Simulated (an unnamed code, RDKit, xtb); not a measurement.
# C4H4ClNO2: which of the isomers drawn lies lowest?

A sample of isomers of C4H4ClNO2 is drawn. Aim: find which of them has the lowest free energy at 298.15 K, then its properties. The sample is small against all isomers, and the most stable one of this formula need not be in it.

Plan: many cheap relaxations first (GFN2-xTB), then density-functional screening, relaxation at r2SCAN-D4/def2-SVP, vibrations (at GFN2-xTB) and a final energy. The numbers are computed, not measured.

### 1 Possible bonding patterns

Isomers were taken from a list of plausible structures; this is a sample, not all of them. That gives 11 candidates.

```
label              SMILES     spin
 c257       COc1nc(Cl)co1  singlet
 c339       OCc1cc(Cl)no1  singlet
 c422         OCc1ncoc1Cl  singlet
 c428       COc1cc(Cl)on1  singlet
 c521         COc1nocc1Cl  singlet
 c565       OCc1cc(Cl)on1  singlet
 c603         COc1oncc1Cl  singlet
 c667         OCc1oncc1Cl  singlet
 c792     Cc1nc(Cl)c(O)o1  singlet
 c913  N=C/C=C(/Cl)C(=O)O  singlet
 c995       OCc1cnc(Cl)o1  singlet
```

Candidates are built by distance geometry, with a force field where one applies, in up to four conformers (letters a to d).

Q: Predict the outcome of this search (final energies at CCSD(T)/def2-SVP + MP2/def2-TZVPP - MP2/def2-SVP).

| quantity | value |
| --- | --- |
| lowest structure found | Cc1nc(Cl)c(O)o1, singlet |
| next finalist | OCc1ncoc1Cl, singlet, 7.3 kcal/mol higher in G |
| share at equilibrium, among the finalists | 100.0 % |

`Cc1nc(Cl)c(O)o1` comes out lowest. Among the finalists first place is clear (7.3 kcal/mol); structures outside the list aren't covered. GFN2-xTB, HF/STO-3G, r2SCAN-D4/def2-SVP, r2SCAN-D4/def2-SVP, relaxed, HF/def2-SVP and MP2/def2-SVP already put its bonding pattern lowest among the structures in one piece. Lowest found is not proven lowest: the search is finite, and each finalist counts with one conformer. Only 11 drawn patterns were tried, so whole families of isomers are missing, and the result ranks this sample alone. The lowest isomer need not be the one that is made and kept in a bottle, which depends on barriers.

One program was a development build of the unnamed code.
